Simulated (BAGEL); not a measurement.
# HF/6-31G(d) (density fitting with qzvpp-jkfit, spherical functions) run of C2H4AlNO (SMILES [CH3][AlH][N]=C=O)

What is the vertical ionisation energy of C2H4AlNO at HF/6-31G* (density fitting with qzvpp-jkfit, spherical functions)? 

Program for the calculation: BAGEL 1.2.2.

2 further runs of the same task are left out: 1 that didn't finish, 1 set aside as unsound or not needed. Runs told in other sessions of the task aren't counted.

## 1. The system as given

C2H4AlNO has 9 atoms, charge 0, and is taken as a singlet. As SMILES, `[CH3][AlH][N]=C=O`. The coordinates come from a PBE0-D4/def2-TZVP relaxation. This is one conformer, not always the lowest.

Bond lengths: C1–Al2 1.938 Å, Al2–N3 1.777 Å, N3–C4 1.195 Å, C4–O5 1.167 Å, C1–H6 1.092 Å, C1–H7 1.095 Å, C1–H8 1.094 Å, Al2–H9 1.579 Å. Some angles: C1–Al2–N3 118.0°, Al2–N3–C4 179.0°, N3–C4–O5 179.9°, C1–Al2–H9 125.9°, N3–Al2–H9 116.1°, Al2–C1–H6 112.6°, Al2–C1–H7 110.5°, Al2–C1–H8 111.0°, H6–C1–H7 107.7°, H6–C1–H8 108.2°.

## 2. A single-point energy at HF/6-31G(d) (density fitting with qzvpp-jkfit, spherical functions)

input.json

```json
{ "bagel" : [

{
  "title" : "molecule",
  "basis" : "6-31gs.json",
  "df_basis" : "qzvpp-jkfit",
  "angstrom" : "true",
  "geometry" : [
    { "atom" : "C", "xyz" : [   -1.479800,   -0.787200,    0.045400 ] },
    { "atom" : "Al", "xyz" : [    0.120000,   -0.030700,    0.835200 ] },
    { "atom" : "N", "xyz" : [    1.322500,    0.697000,   -0.251700 ] },
    { "atom" : "C", "xyz" : [    2.142500,    1.192200,   -0.965700 ] },
    { "atom" : "O", "xyz" : [    2.941800,    1.675100,   -1.665500 ] },
    { "atom" : "H", "xyz" : [   -2.104300,   -1.304900,    0.777000 ] },
    { "atom" : "H", "xyz" : [   -2.088000,   -0.002400,   -0.416800 ] },
    { "atom" : "H", "xyz" : [   -1.228100,   -1.494400,   -0.750700 ] },
    { "atom" : "H", "xyz" : [    0.461900,    0.009000,    2.375900 ] }
  ]
},
{ "title" : "hf" },
{ "title" : "print", "file" : "orbitals.molden", "orbitals" : "true" }

]}
```

The basis set 6-31G* is read from a file made from the Basis Set Exchange's data (not shown).

Launch:

```
$ BAGEL_NUM_THREADS=1 BAGEL input.json > input.out
```

Log:

```text
* using 1 threads per process

  ===============================================================
  ===============================================================

  *** Geometry ***

  { "atom" : "C", "xyz" : [     -2.796417,     -1.487592,      0.085794 ] },
  { "atom" : "Al", "xyz" : [      0.226767,     -0.058015,      1.578299 ] },
  { "atom" : "N", "xyz" : [      2.499163,      1.317139,     -0.475644 ] },
  { "atom" : "C", "xyz" : [      4.048738,      2.252931,     -1.824909 ] },
  { "atom" : "O", "xyz" : [      5.559196,      3.165480,     -3.147339 ] },
  { "atom" : "H", "xyz" : [     -3.976551,     -2.465904,      1.468317 ] },
  { "atom" : "H", "xyz" : [     -3.945748,     -0.004535,     -0.787638 ] },
  { "atom" : "H", "xyz" : [     -2.320773,     -2.824007,     -1.418617 ] },
  { "atom" : "H", "xyz" : [      0.872864,      0.017008,      4.489800 ] },

  Number of auxiliary basis functions:      504

  Since a DF basis is specified, we compute 2- and 3-index integrals:
    o Being stored without compression. Storage requirement is 0.027 GB

  Number of basis functions:       82
  Number of electrons      :       44

    * METHOD: MOLECULE                             0.28

  *** RHF ***

  === Nuclear Repulsion ===
   178.5431531628

      * DIIS with orbital gradients will be used.

  === RHF iteration (6-31gs.json) ===
      0       -449.10517330          0.02173712           0.08
      1       -449.27110929          0.01383399           0.08
      2       -449.34410619          0.00166770           0.08
      3       -449.34570467          0.00058675           0.08
      4       -449.34588565          0.00011166           0.08
      5       -449.34589303          0.00006320           0.08
      6       -449.34589530          0.00001891           0.08
      7       -449.34589579          0.00000733           0.08
      8       -449.34589587          0.00000350           0.08
      9       -449.34589590          0.00000135           0.08
     10       -449.34589590          0.00000065           0.08
     11       -449.34589590          0.00000024           0.08
     12       -449.34589590          0.00000014           0.08
     13       -449.34589590          0.00000004           0.08
     14       -449.34589590          0.00000002           0.08
     15       -449.34589590          0.00000001           0.08
    * SCF iteration converged.

    * Permanent dipole moment:
           (    0.869346,     0.496728,    -0.468492) a.u.

    * METHOD: HF                                   1.48

    * METHOD: PRINT                                0.01

  ===============================================================
```

Run time: 1.9 s. Hardware: 1 thread of Arm Neoverse V1, shared host; peak memory 0.12 GiB.

## 3. The doublet cation, same level

hf.json

```json
{ "bagel" : [

{
  "title" : "molecule",
  "basis" : "6-31gs.json",
  "df_basis" : "qzvpp-jkfit",
  "angstrom" : true,
  "geometry" : [
    { "atom" : "C", "xyz" : [      -1.479800,      -0.787200,       0.045400 ] },
    { "atom" : "Al", "xyz" : [       0.120000,      -0.030700,       0.835200 ] },
    { "atom" : "N", "xyz" : [       1.322500,       0.697000,      -0.251700 ] },
    { "atom" : "C", "xyz" : [       2.142500,       1.192200,      -0.965700 ] },
    { "atom" : "O", "xyz" : [       2.941800,       1.675100,      -1.665500 ] },
    { "atom" : "H", "xyz" : [      -2.104300,      -1.304900,       0.777000 ] },
    { "atom" : "H", "xyz" : [      -2.088000,      -0.002400,      -0.416800 ] },
    { "atom" : "H", "xyz" : [      -1.228100,      -1.494400,      -0.750700 ] },
    { "atom" : "H", "xyz" : [       0.461900,       0.009000,       2.375900 ] }
  ]
},

{ "title" : "uhf", "charge" : 1, "nopen" : 1 },

{ "title" : "print", "file" : "orbitals.molden", "orbitals" : true }

]}
```

The basis set 6-31G* is read from a file made from the Basis Set Exchange's data (not shown).

Launch:

```
$ BAGEL_NUM_THREADS=1 BAGEL hf.json > hf.out
```

Log:

```text
* using 1 threads per process

  ===============================================================
  ===============================================================

  *** Geometry ***

  { "atom" : "C", "xyz" : [     -2.796417,     -1.487592,      0.085794 ] },
  { "atom" : "Al", "xyz" : [      0.226767,     -0.058015,      1.578299 ] },
  { "atom" : "N", "xyz" : [      2.499163,      1.317139,     -0.475644 ] },
  { "atom" : "C", "xyz" : [      4.048738,      2.252931,     -1.824909 ] },
  { "atom" : "O", "xyz" : [      5.559196,      3.165480,     -3.147339 ] },
  { "atom" : "H", "xyz" : [     -3.976551,     -2.465904,      1.468317 ] },
  { "atom" : "H", "xyz" : [     -3.945748,     -0.004535,     -0.787638 ] },
  { "atom" : "H", "xyz" : [     -2.320773,     -2.824007,     -1.418617 ] },
  { "atom" : "H", "xyz" : [      0.872864,      0.017008,      4.489800 ] },

  Number of auxiliary basis functions:      504

  Since a DF basis is specified, we compute 2- and 3-index integrals:
    o Being stored without compression. Storage requirement is 0.027 GB

  Number of basis functions:       82
  Number of electrons      :       44

    * METHOD: MOLECULE                             0.28

  *** Open-shell HF ***

  === Nuclear Repulsion ===
   178.5431531628

      * DIIS with orbital gradients will be used.

  === UHF iteration (6-31gs.json) ===
      0       -448.72876691          0.04112699           0.16
      1       -448.89515315          0.02775493           0.16
      2       -448.94047574          0.01906261           0.16
      3       -448.97687142          0.00177781           0.16
      4       -448.97807573          0.00108519           0.16
      5       -448.97880909          0.00060392           0.16
      6       -448.97923619          0.00042336           0.15
      7       -448.97952713          0.00027915           0.16
      8       -448.97976168          0.00010935           0.16
      9       -448.97982502          0.00007221           0.16
     10       -448.97984885          0.00004093           0.16
     11       -448.97985972          0.00002740           0.16
     12       -448.97986424          0.00001721           0.16
     13       -448.97986512          0.00000901           0.16
     14       -448.97986541          0.00000491           0.16
     15       -448.97986550          0.00000280           0.16
     16       -448.97986552          0.00000197           0.16
     17       -448.97986553          0.00000153           0.16
     18       -448.97986554          0.00000111           0.16
     19       -448.97986555          0.00000078           0.16
     20       -448.97986555          0.00000043           0.16
     21       -448.97986555          0.00000024           0.16
     22       -448.97986555          0.00000015           0.16
     23       -448.97986555          0.00000008           0.16
     24       -448.97986555          0.00000005           0.16
     25       -448.97986555          0.00000004           0.16
     26       -448.97986555          0.00000003           0.16
     27       -448.97986555          0.00000002           0.16
     28       -448.97986555          0.00000001           0.16
     29       -448.97986555          0.00000001           0.16
    * SCF iteration converged.

    * S^2 (UHF) is 0.7925

    * Permanent dipole moment:
           (    3.115776,     1.753568,    -1.439506) a.u.

    * METHOD: UHF                                  5.01

    * METHOD: PRINT                                0.01

  ===============================================================
```

It took 5.7 s on 1 thread of Arm Neoverse V1, shared host; peak memory 0.12 GiB.

## 4. Summary of results

Level: HF/6-31G* (density fitting with qzvpp-jkfit, spherical functions).

| quantity | value |
| --- | --- |
| singlet C2H4AlNO: total energy | -449.34590 Eh |
| singlet C2H4AlNO: dipole moment | 2.81 D |
| singlet C2H4AlNO: HOMO energy | -11.10 eV |
| singlet C2H4AlNO: LUMO energy | 1.54 eV |
| singlet C2H4AlNO: HOMO–LUMO gap | 12.64 eV |
| doublet cation: total energy | -448.97987 Eh |
| doublet cation: ⟨S²⟩ | 0.792 |
| vertical ionisation energy (to the doublet cation) | 9.960 eV |

Removing an electron at fixed nuclei costs 9.96 eV (961 kJ/mol). −ε(HOMO) before ionisation, 11.10 eV, is 1.14 eV above this ionisation energy.
